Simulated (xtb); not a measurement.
# GFN-FF run of InHOF (SMILES [O][InH][F])

We compute energy and gradient of InHOF. 

The calculation is run with xtb 6.7.1.

1 further run of the same task is left out (set aside as unsound or not needed).

## (1) The system as given

The species is InHOF (4 atoms), meant as a doublet with charge 0. As SMILES, `[O][InH][F]`. Geometry: optimised at GFN2-xTB.

Bond lengths: O1–In2 1.898 Å, In2–F3 2.006 Å, In2–H4 1.670 Å. Angles: O1–In2–F3 103.2°, O1–In2–H4 146.3°, F3–In2–H4 110.4°.

## (2) Energy and gradient at GFN-FF

coord reads:

```
$coord
     -3.327826602727     -1.308314087862      0.202673126866  o
     -0.173533550024      0.333385482906     -0.264297095790  in
      2.264307637049     -1.946380113842      1.531434051397  f
      1.341913418358      2.807377130744     -1.508152625541  h
$end
```

Command:

```
xtb coord --uhf 1 --gfnff --grad > out.txt
```

Log:

```text
* xtb version 6.7.1
[...]
         ::                     SUMMARY                     ::
         :::::::::::::::::::::::::::::::::::::::::::::::::::::
         :: total energy              -0.312081168206 Eh    ::
         :: gradient norm              0.040078862771 Eh/a0 ::
         ::.................................................::
         :: bond energy               -0.253755523691 Eh    ::
         :: angle energy               0.002418352532 Eh    ::
         :: torsion energy             0.000000000000 Eh    ::
         :: repulsion energy           0.013599412637 Eh    ::
         :: electrostat energy        -0.073538916006 Eh    ::
         :: dispersion energy         -0.000804493678 Eh    ::
         :: HB energy                  0.000000000000 Eh    ::
         :: XB energy                  0.000000000000 Eh    ::
         :: bonded atm energy          0.000000000000 Eh    ::
         :: external energy            0.000000000000 Eh    ::
         :: add. restraining           0.000000000000 Eh    ::
         :: total charge               0.000000000000 e     ::
[...]
molecular dipole:
                 x           y           z       tot (Debye)
 q only:        0.726       1.190      -0.600       3.857
           -------------------------------------------------
          | TOTAL ENERGY               -0.312081168206 Eh   |
          | GRADIENT NORM               0.040078862771 Eh/α |
           -------------------------------------------------
########################################################################
[WARNING] Runtime exception occurred
-1- gfnff_setup: Could not read topology file.
########################################################################
[...]
```

Standard error:

```text
normal termination of xtb
```

It took 0.026 s on 1 thread of Intel Xeon 6975P-C (Granite Rapids), shared host.

## (3) Summary of results

Level: GFN-FF.

| quantity | value |
| --- | --- |
| steric energy (arbitrary zero) | -0.31208 Eh |
| dipole moment (from atomic charges) | 3.86 D |
| dispersion energy | -2.11 kJ/mol |
| largest force on an atom | 1.699 eV/Å |

The largest force is 1.70 eV/Å: the shape isn't a stationary point for this species at this level.
